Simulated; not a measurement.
# ZrC3: which structure is lowest, part 2 of 2

Aim: relax 2 candidate structures of ZrC3 by the same steps and rank them by energy.

DFT r2SCAN, scalar-relativistic, plane waves, PAW. Earlier steps stand in the parts before.

## 6. Quick check of gap, pressure and forces (candidate B)

input.yaml

```yaml
crystal:
  lattice:
    - [4.3221508098, 0.0, 0.0]
    - [0.0, 4.3221508098, 0.0]
    - [0.0, 0.0, 4.3221508098]
  atoms:
    - { symbol: Zr, position: [0.0, 0.0, 0.0] }
    - { symbol: Zr, position: [0.5, 0.5, 0.5] }
    - { symbol: C, position: [0.0, 0.5, 0.25] }
    - { symbol: C, position: [0.0, 0.5, 0.75] }
    - { symbol: C, position: [0.25, 0.0, 0.5] }
    - { symbol: C, position: [0.75, 0.0, 0.5] }
    - { symbol: C, position: [0.5, 0.75, 0.0] }
    - { symbol: C, position: [0.5, 0.25, 0.0] }
basis:
  ecutwfc: 500
kpoints:
  mp_grid: { grid: [4, 4, 4] }
hamiltonian:
  xc: r2scan
scf:
  occupations: { method: gaussian, width: 0.1 }
  lower_state_search: "off"
output:
  forces: true
  stress: true
  eigenvalues: true
```

Started as:

```
> dft run input.yaml --threads 1 --pin off --max-ram 2560MiB --backend cpu --events-out ev --progress --plain --runs-dir out
```

Log (excerpt; [...] marks lines left out):

```text
Warning: RAYON_NUM_THREADS=1 ignored (pool sized by the plan → 1); use --threads N
[...]
Pseudopotentials: kind: paw
Pseudopotential: Zr, paw, valence charge 12, recommended cutoff 500 eV (meta_gga), Zr.paw
Pseudopotential: C, paw, valence charge 4, recommended cutoff 500 eV (meta_gga), C.paw
Functional definition: r2SCAN
[...]
Crystal: 8 atoms, lattice volume = 80.742 Å³
Basis set: ecut = 500 eV, 2103 PW (Γ), exchange–correlation on 128×128×128 points (64 copies of the dense FFT grid, shifted against one another)
Bands: 32, of which v1, the nominal top of the filled ones, is band 24 counted from 1 (23 counted from 0)
Symmetry: 48 space group operations
Space group: Pm-3n (ITA 223), of the structure as read, at distance tolerance 4.3e-5 Å
k-points: 10 of 64
[...]
SCF converged after 7 iterations
Free energy (F): -9884.015643 eV
[...]
E sigma→0 (E₀):  -9884.013222 eV
Entropy (-TS):   -0.004843 eV (-0.605 meV/atom)
Fermi energy:    13.075275 eV
[...]
--- Forces (eV/Å), atoms counted from 1 ---
  atom   1  Zr     0.00000000    -0.00000000     0.00000000
  atom   2  Zr     0.00000000    -0.00000000     0.00000000
  atom   3  C      0.00000000     0.00000000     0.00000000
  atom   4  C      0.00000000     0.00000000     0.00000000
  atom   5  C     -0.00000000    -0.00000000     0.00000000
  atom   6  C      0.00000000     0.00000000     0.00000000
  atom   7  C      0.00000000     0.00000000     0.00000000
  atom   8  C     -0.00000000    -0.00000000     0.00000000
[...]
--- Stress (GPa, compression-positive) ---
       -1.998253       0.000000       0.000000
        0.000000      -1.998253       0.000000
        0.000000       0.000000      -1.998253
  P = ⅓ Tr σ = -1.9983 GPa (-19.983 kbar)
--- Band table (eV; the first three rows and the last of 10) ---
[...]
```

Run time: 2.5 s. Hardware: 1 thread of Intel Xeon 6975P-C (Granite Rapids), shared host; peak memory 0.53 GiB.

Read-out: pressure -2.0 GPa, largest force 0.00 eV/Å, gap on this mesh none (metal). The gap decides the next run's mesh: 10×10×10 points.

## 7. The relaxation (candidate B)

Changes to input.yaml since step 6:

```diff
@@ -17,3 +17,3 @@
 kpoints:
-  mp_grid: { grid: [4, 4, 4] }
+  mp_grid: { grid: [10, 10, 10] }
 hamiltonian:
@@ -22,3 +22,2 @@
   occupations: { method: gaussian, width: 0.1 }
-  lower_state_search: "off"
 output:
@@ -27 +26,6 @@
   eigenvalues: true
+relax:
+  adjacent_minimum: "off"
+  f_tol: 0.01
+  max_steps: 80
+  cell: { stress_tol: 0.05 }
```

Started as:

```
> dft run input.yaml --threads 1 --pin off --max-ram 2560MiB --backend cpu --events-out ev --progress --plain --runs-dir out
```

Log:

```text
Warning: RAYON_NUM_THREADS=1 ignored (pool sized by the plan → 1); use --threads N
[... 10 set-up lines as earlier in the session ...]
Crystal: 8 atoms, lattice volume = 80.742 Å³
Basis set: ecut = 500 eV, 2103 PW (Γ), exchange–correlation on 128×128×128 points (64 copies of the dense FFT grid, shifted against one another)
Bands: 32, of which v1, the nominal top of the filled ones, is band 24 counted from 1 (23 counted from 0)
[... 2 set-up lines as earlier in the session ...]
k-points: 56 of 1000
[... 10 set-up lines as earlier in the session ...]
SCF iter   1: F=—  HF=-9883.738961 eV  |F-HF|=—  |Δ(HF+E_count)|=         —  Δρ=8.51e-3  dr2=6.66e-2  dr2_τ=1.44e-1  ethr=1.77e-3  ⟨swp⟩=4.1  Hψ=7419  notcnv=0
preconditioner: auto → Kerker (q_TF=auto, 2.502 Å⁻¹)  [metal: Δε(μ)=0.018 eV  Ē_g=13.785 eV  σ=0.100 eV  W_gap=0.10  n_scr=18 (ndim 8)  ℏωp=27.4 eV  f_vac=0.000  D(μ)=4.67/eV (n_scr^D=32)]
SCF iter   2: F=—  HF=-9883.930874 eV  |F-HF|=—  |Δ(HF+E_count)|=   1.92e-1  Δρ=5.70e-3  dr2=3.05e-2  dr2_τ=7.49e-4  ethr=1.39e-4  ⟨swp⟩=2.0  Hψ=3875  notcnv=0  defer=95
SCF iter   3: F=—  HF=-9883.929027 eV  |F-HF|=—  |Δ(HF+E_count)|=   1.85e-3  Δρ=2.25e-3  dr2=5.14e-3  dr2_τ=7.89e-4  ethr=6.36e-5  ⟨swp⟩=2.0  Hψ=3230  notcnv=0  defer=95
SCF iter   4: F=—  HF=-9883.928516 eV  |F-HF|=—  |Δ(HF+E_count)|=   5.11e-4  Δρ=7.92e-4  dr2=4.26e-4  dr2_τ=1.21e-5  ethr=1.07e-5  ⟨swp⟩=2.1  Hψ=2305  notcnv=0  defer=95
SCF iter   5: F=—  HF=-9883.928549 eV  |F-HF|=—  |Δ(HF+E_count)|=   3.31e-5  Δρ=1.66e-4  dr2=1.68e-5  dr2_τ=6.13e-7  ethr=8.87e-7  ⟨swp⟩=2.0  Hψ=2341  notcnv=0  defer=95
SCF iter   6: F=—  HF=-9883.928553 eV  |F-HF|=—  |Δ(HF+E_count)|=   4.26e-6  Δρ=4.71e-5  dr2=1.88e-6  dr2_τ=1.35e-7  ethr=3.49e-8  ⟨swp⟩=2.5  Hψ=2996  notcnv=0  defer=95
SCF iter   7: F=—  HF=-9883.928554 eV  |F-HF|=—  |Δ(HF+E_count)|=   6.55e-7  Δρ=1.39e-5  dr2=1.69e-7  dr2_τ=1.09e-8  ethr=3.92e-9  ⟨swp⟩=2.1  Hψ=2467  notcnv=0  defer=95
SCF iter   8: F=-9883.928554 eV  HF=-9883.928554 eV  |F-HF|=4.82e-10  |Δ(HF+E_count)|=   4.22e-8  Δρ=1.90e-6  dr2=3.01e-9  dr2_τ=1.53e-10  ethr=2.08e-10  ⟨swp⟩=9.0  Hψ=6678  notcnv=0
SCF 1 converged in 8 iterations: F = -9883.928554 eV  dr2 = 3.01e-9
relax step   1: F+E_penalty+E_count = -9883.92855372 eV  Δ(F+E_penalty+E_count) = +0.000e0 eV  max|allowed force component| = 1.023e-16 eV/Å  Δτ_max = 0.0000 Å  P = -1.728 GPa  Ω = 80.742 Å³  (8 SCF iters, dr2 threshold 1.00e-7 eV, accepted)
Crystal: 8 atoms, lattice volume = 79.829 Å³
Basis set: ecut = 500 eV, 2007 PW (Γ), exchange–correlation on 128×128×128 points (64 copies of the dense FFT grid, shifted against one another)
[... 2 set-up lines as earlier in the session ...]
iter 1 solved again at ethr=6.60e-7 eV; its pass at ethr=3.10e-3 eV (dr2=3.17e-4 eV) is discarded
SCF iter   1: F=—  HF=-9883.925659 eV  |F-HF|=—  |Δ(HF+E_count)|=         —  Δρ=5.41e-4  dr2=3.46e-4  dr2_τ=3.83e-3  ethr=6.60e-7  ⟨swp⟩=2.0  Hψ=9651  notcnv=0
preconditioner: auto → Kerker (q_TF=auto, 2.507 Å⁻¹)  [metal: Δε(μ)=0.011 eV  Ē_g=7.950 eV  σ=0.100 eV  W_gap=0.06  n_scr=18 (ndim 8)  ℏωp=23.5 eV  f_vac=0.000  D(μ)=4.73/eV (n_scr^D=56)]
SCF iter   2: F=—  HF=-9883.932211 eV  |F-HF|=—  |Δ(HF+E_count)|=   6.55e-3  Δρ=5.08e-4  dr2=1.59e-4  dr2_τ=1.64e-5  ethr=6.60e-7  ⟨swp⟩=2.0  Hψ=3178  notcnv=0
SCF iter   3: F=—  HF=-9883.932211 eV  |F-HF|=—  |Δ(HF+E_count)|=   8.41e-7  Δρ=2.41e-4  dr2=3.72e-5  dr2_τ=1.28e-6  ethr=3.31e-7  ⟨swp⟩=1.8  Hψ=2527  notcnv=0
SCF iter   4: F=—  HF=-9883.932220 eV  |F-HF|=—  |Δ(HF+E_count)|=   8.14e-6  Δρ=4.43e-5  dr2=1.65e-6  dr2_τ=9.11e-8  ethr=7.76e-8  ⟨swp⟩=2.0  Hψ=2635  notcnv=0
SCF iter   5: F=-9883.932220 eV  HF=-9883.932220 eV  |F-HF|=7.43e-8  |Δ(HF+E_count)|=   1.55e-7  Δρ=1.51e-5  dr2=2.14e-7  dr2_τ=9.47e-9  ethr=1.67e-9  ⟨swp⟩=5.3  Hψ=7144  notcnv=0
SCF 2 converged in 5 iterations: F = -9883.932220 eV  dr2 = 2.14e-7
relax step   2: F+E_penalty+E_count = -9883.93221967 eV  Δ(F+E_penalty+E_count) = -3.666e-3 eV  max|allowed force component| = 2.079e-16 eV/Å  Δτ_max = 0.0000 Å  P = +0.604 GPa  Ω = 79.829 Å³  energy of the carried Pulay correction = +4.022e-4 eV  (5 SCF iters, dr2 threshold 8.00e-7 eV, accepted)
Crystal: 8 atoms, lattice volume = 80.063 Å³
iter 1 solved again at ethr=4.02e-8 eV; its pass at ethr=3.10e-3 eV (dr2=1.93e-5 eV) is discarded
SCF iter   1: F=—  HF=-9883.932110 eV  |F-HF|=—  |Δ(HF+E_count)|=         —  Δρ=1.38e-4  dr2=2.09e-5  dr2_τ=2.57e-4  ethr=4.02e-8  ⟨swp⟩=2.1  Hψ=9359  notcnv=0
preconditioner: auto → Kerker (q_TF=auto, 2.505 Å⁻¹)  [metal: Δε(μ)=0.012 eV  Ē_g=7.929 eV  σ=0.100 eV  W_gap=0.07  n_scr=18 (ndim 8)  ℏωp=23.5 eV  f_vac=0.000  D(μ)=4.72/eV (n_scr^D=56)]
SCF iter   2: F=—  HF=-9883.932552 eV  |F-HF|=—  |Δ(HF+E_count)|=   4.42e-4  Δρ=1.37e-4  dr2=1.16e-5  dr2_τ=1.03e-6  ethr=4.02e-8  ⟨swp⟩=2.0  Hψ=3179  notcnv=0
SCF iter   3: F=—  HF=-9883.932551 eV  |F-HF|=—  |Δ(HF+E_count)|=   2.17e-7  Δρ=5.94e-5  dr2=2.24e-6  dr2_τ=9.38e-8  ethr=2.43e-8  ⟨swp⟩=2.0  Hψ=2697  notcnv=0
SCF iter   4: F=-9883.932552 eV  HF=-9883.932552 eV  |F-HF|=4.37e-8  |Δ(HF+E_count)|=   5.77e-7  Δρ=1.17e-5  dr2=1.20e-7  dr2_τ=6.51e-9  ethr=1.67e-9  ⟨swp⟩=5.1  Hψ=6944  notcnv=0
SCF 3 converged in 4 iterations: F = -9883.932552 eV  dr2 = 1.20e-7
relax step   3: F+E_penalty+E_count = -9883.93255202 eV  Δ(F+E_penalty+E_count) = -3.324e-4 eV  max|allowed force component| = 2.856e-16 eV/Å  Δτ_max = 0.0000 Å  P = -0.007 GPa  Ω = 80.063 Å³  energy of the carried Pulay correction = +2.985e-4 eV  (4 SCF iters, dr2 threshold 8.00e-7 eV, accepted)
[... 1 set-up line as earlier in the session ...]
iter 1 solved again at ethr=8.65e-9 eV; its pass at ethr=3.10e-3 eV (dr2=4.15e-6 eV) is discarded
SCF iter   1: F=—  HF=-9883.932262 eV  |F-HF|=—  |Δ(HF+E_count)|=         —  Δρ=2.36e-5  dr2=1.60e-7  dr2_τ=3.73e-7  ethr=8.65e-9  ⟨swp⟩=3.8  Hψ=12646  notcnv=0
preconditioner: auto → Kerker (q_TF=auto, 2.505 Å⁻¹)  [metal: Δε(μ)=0.012 eV  Ē_g=7.931 eV  σ=0.100 eV  W_gap=0.07  n_scr=18 (ndim 8)  ℏωp=23.5 eV  f_vac=0.000  D(μ)=4.72/eV (n_scr^D=56)]
SCF iter   2: F=—  HF=-9883.932262 eV  |F-HF|=—  |Δ(HF+E_count)|=   7.36e-8  Δρ=1.19e-5  dr2=3.34e-8  dr2_τ=1.60e-8  ethr=3.33e-10  ⟨swp⟩=2.5  Hψ=2988  notcnv=0
SCF iter   3: F=—  HF=-9883.932262 eV  |F-HF|=—  |Δ(HF+E_count)|=   3.63e-8  Δρ=2.16e-6  dr2=2.05e-9  dr2_τ=4.41e-10  ethr=6.96e-11  ⟨swp⟩=2.3  Hψ=3134  notcnv=0
SCF iter   4: F=—  HF=-9883.932262 eV  |F-HF|=—  |Δ(HF+E_count)|=   2.17e-9  Δρ=5.44e-7  dr2=1.08e-10  dr2_τ=2.27e-11  ethr=4.27e-12  ⟨swp⟩=2.7  Hψ=3370  notcnv=0
SCF iter   5: F=-9883.932262 eV  HF=-9883.932262 eV  |F-HF|=5.46e-12  |Δ(HF+E_count)|=  6.00e-11  Δρ=5.86e-8  dr2=1.45e-12  dr2_τ=1.10e-12  ethr=1.00e-12  ⟨swp⟩=4.5  Hψ=5849  notcnv=0
SCF 4 converged in 5 iterations: F = -9883.932262 eV  dr2 = 1.45e-12
relax step   4: F+E_penalty+E_count = -9883.93226223 eV  Δ(F+E_penalty+E_count) = +2.898e-4 eV  max|allowed force component| = 2.261e-16 eV/Å  Δτ_max = 0.0000 Å  P = -0.007 GPa  Ω = 80.063 Å³  stress off target by 7.21e-3 GPa  SCF on the basis re-selected at this cell (its energy is not comparable with the rows above)  (5 SCF iters)
basis re-selected at this cell: Δ(F+E_penalty+E_count) = +2.898e-4 eV, ΔP = -0.000 GPa vs the last step (what re-selecting the basis moved, of the pressure what is left beyond the Pulay correction that the steps carried, after the strain that the cell walked since its last selection, with what the two solves' SCF thresholds leave and, on support functions, any second-order correction that the steps lacked; it is no measure of the basis error at this ecutwfc). This SCF's stress stands 7.21e-3 GPa from its target on what of the cell is left free (relax.cell.stress_tol is 5.00e-2 GPa) and its largest allowed force component is 2.26e-16 eV/Å (relax.f_tol is 1.00e-2 eV/Å): within both
SCF converged after 5 iterations
Free energy (F): -9883.932262 eV
Harris-Foulkes:  -9883.932262 eV  (|F-HF|=5.46e-12)
Internal energy: -9883.908640 eV  (E = F + TS)
E sigma→0 (E₀):  -9883.920451 eV
Entropy (-TS):   -0.023623 eV (-2.953 meV/atom)
Fermi energy:    13.218893 eV
--- Per-component energies (eV) ---
  E_band       = -77.946745
  E_kinetic    = 1156.026515
  E_local      = -1376.051129  (includes V_loc(G=0)·N_el)
  E_nonlocal   = 319.253914
  E_hartree    = 384.215429
  E_xc         = -587.358220
  E_vxc        = -802.626655  (∫ρ·V_xc dr)
  E_paw        = -6536.825764  (= ΣΔE_a)
  E_vpaw       = -188.022913  (= ΣTr[D̂ρ^β])
  E_aug_tail   = 0.000027  (compensation charges beyond the density's cutoff)
  E_vtau       = 45.042634  (kinetic-family band-sum trace: ∫τ·v_τ [+ j·A + Jᵃ·Aᵃ] dr)
  E_ewald      = -3242.691286
  E_core_change = -0.478126  (= ΣΔE_core)
  E_smearing   = -0.023623  (= −TS)
  E_closure    = 0.000000  (closes the sum)
  Σ components = -9883.932262   (vs F -9883.932262, Δ=0.00e0)
--- Forces (eV/Å), atoms counted from 1 ---
  atom   1  Zr     0.00000000    -0.00000000     0.00000000
  atom   2  Zr    -0.00000000     0.00000000    -0.00000000
  atom   3  C      0.00000000     0.00000000     0.00000000
  atom   4  C     -0.00000000    -0.00000000    -0.00000000
  atom   5  C     -0.00000000    -0.00000000    -0.00000000
  atom   6  C      0.00000000     0.00000000     0.00000000
  atom   7  C      0.00000000     0.00000000     0.00000000
  atom   8  C     -0.00000000     0.00000000    -0.00000000
  max |Σ_I F_I| component: 1.34e-16 eV/Å
--- Stress (GPa, compression-positive) ---
       -0.007212       0.000000       0.000000
        0.000000      -0.007212      -0.000000
        0.000000      -0.000000      -0.007212
  P = ⅓ Tr σ = -0.0072 GPa (-0.072 kbar)
--- Band table (eV; the first three rows and the last of 56) ---
  k-point 0: bands = ["-36.6537", "-36.6136", "-14.2078", "-14.2078", "-14.2078", "-13.9948", "-13.9948", "-13.9948", "-2.1326", "1.3627", "1.3627", "5.6407", "5.6407", "5.6407", "7.6480", "7.6480", "9.5855", "9.6626", "9.6626", "9.6626", "9.7688", "9.7688", "9.7688", "13.1368", "13.1368", "13.1368", "14.7132", "14.7132", "14.7132", "19.2139", "19.2139", "20.4912"]
  k-point 1: bands = ["-36.6526", "-36.6144", "-14.2106", "-14.2021", "-14.2021", "-14.0087", "-13.9996", "-13.9996", "-2.0418", "1.3250", "1.4264", "5.3596", "5.6027", "5.6027", "7.5087", "7.7264", "9.0284", "9.0284", "9.7235", "9.7363", "10.2349", "10.5291", "10.5291", "13.0080", "13.2146", "13.2146", "14.2279", "14.7356", "14.7356", "19.2312", "19.3841", "20.2843"]
  k-point 2: bands = ["-36.6493", "-36.6168", "-14.2168", "-14.1860", "-14.1860", "-14.0463", "-14.0137", "-14.0137", "-1.7777", "1.1731", "1.6163", "4.7694", "5.5054", "5.5054", "7.2470", "7.9432", "8.4916", "8.4916", "9.9045", "10.3386", "11.0567", "11.4159", "11.4159", "12.6569", "13.1367", "13.4292", "13.4292", "14.8037", "14.8037", "19.0141", "19.2690", "19.8546"]
  k-point 55: bands = ["-36.6285", "-36.6285", "-14.1716", "-14.1716", "-14.1716", "-14.1716", "-14.1716", "-14.1716", "2.2272", "2.2272", "2.2272", "2.2272", "2.2272", "2.2272", "8.0486", "8.0486", "11.8233", "11.8233", "11.8233", "11.8233", "13.0849", "13.0849", "13.0849", "13.0849", "13.0849", "13.0849", "13.7584", "13.7584", "13.7584", "13.7584", "13.7584", "13.7584"]
--- Relaxed structure (3 steps of the walk, 3 accepted, 1 SCFs on fresh bases) ---
  F+E_penalty+E_count = -9883.93226223 eV   max|allowed force component| = 2.261e-16 eV/Å   (the final SCF, on the basis selected at the relaxed cell)
  cell:  # Å, volume = 80.0633 Å³
    - [4.310005717247829, -8.024708101613482e-35, 1.6049416203226964e-34]
    - [4.81482486096809e-35, 4.310005717247829, -8.024708101613482e-36]
    - [1.6049416203226964e-34, 0.0, 4.310005717247829]
  atoms:
    - { symbol: Zr, position: [-1.655026691799979e-35, -2.6167117896644704e-35, 1.2764447754460838e-36] }
    - { symbol: Zr, position: [0.49999999999999994, 0.49999999999999994, 0.49999999999999994] }
    - { symbol: C, position: [-3.836586853471468e-35, 0.49999999999999994, 0.24999999999999997] }
    - { symbol: C, position: [-2.3512692965887528e-35, 0.49999999999999994, 0.75] }
    - { symbol: C, position: [0.24999999999999997, 9.26582866539725e-35, 0.49999999999999994] }
    - { symbol: C, position: [0.75, 3.3245584378663904e-35, 0.49999999999999994] }
    - { symbol: C, position: [0.49999999999999994, 0.75, -6.150143008967495e-36] }
    - { symbol: C, position: [0.49999999999999994, 0.24999999999999997, 1.241632645206645e-35] }
```

Run time: 32 s. Hardware: 1 thread of Intel Xeon 6975P-C (Granite Rapids), shared host; peak memory 0.63 GiB.

Step by step:

| step | energy from step 1 (eV/cell) | largest force component (eV/Å) | pressure (GPa) | volume (Å³) |
| --- | --- | --- | --- | --- |
| 1 | 0.0000 | 0.0000 | -1.73 | 80.74 |
| 2 | -0.0037 | 0.0000 | 0.60 | 79.83 |
| 3 | -0.0040 | 0.0000 | -0.01 | 80.06 |
| 4 | -0.0037 | 0.0000 | -0.01 | 80.06 |

Step 1 is the start. Step 4 repeats the geometry before it on a plane-wave basis chosen anew for that cell, so its energy need not be comparable with the rows above.

|  | before | after | change |
| --- | --- | --- | --- |
| a (Å) | 4.322 | 4.310 | -0.3 % |
| b (Å) | 4.322 | 4.310 | -0.3 % |
| c (Å) | 4.322 | 4.310 | -0.3 % |
| volume (Å³/atom) | 10.09 | 10.01 | -0.8 % |
| shortest distance (Å) | 2.161 | 2.155 | -0.3 % |
| space group (0.01 Å) | Pm-3n | Pm-3n | same |

The run keeps the 48 symmetry operations of the start, so it could not have lowered the symmetry.

## 8. Results

The summary covers parts 1 to 2. Changes of volume or cell count from the first structure of part 1.

Formation energies count from the elements, computed with the same settings in runs not shown here.

| candidate | start | space group at the end | atoms | volume (Å³/atom) | energy above the lowest (meV/atom) | gap on the mesh (eV) | formation energy (eV/atom) |
| --- | --- | --- | --- | --- | --- | --- | --- |
| A | Cu3Pd type (P4/mmm, No. 123) | Pm-3m | 4 | 9.77 | 0.0 | 0.00 | +1.811 |
| B | A15 type (Pm-3n, No. 223) | Pm-3n | 8 | 10.01 | 206.2 | 0.00 | +2.017 |

A (Pm-3m) is lowest, 206 meV/atom under B. The ranking holds among these candidates alone. Candidate A ended in another space group than at the start: P4/mmm to Pm-3m. The lowest formation energy here, +1.81 eV/atom, is positive, so the elements lie lower than the structures tried; another structure of the compound can lie lower.
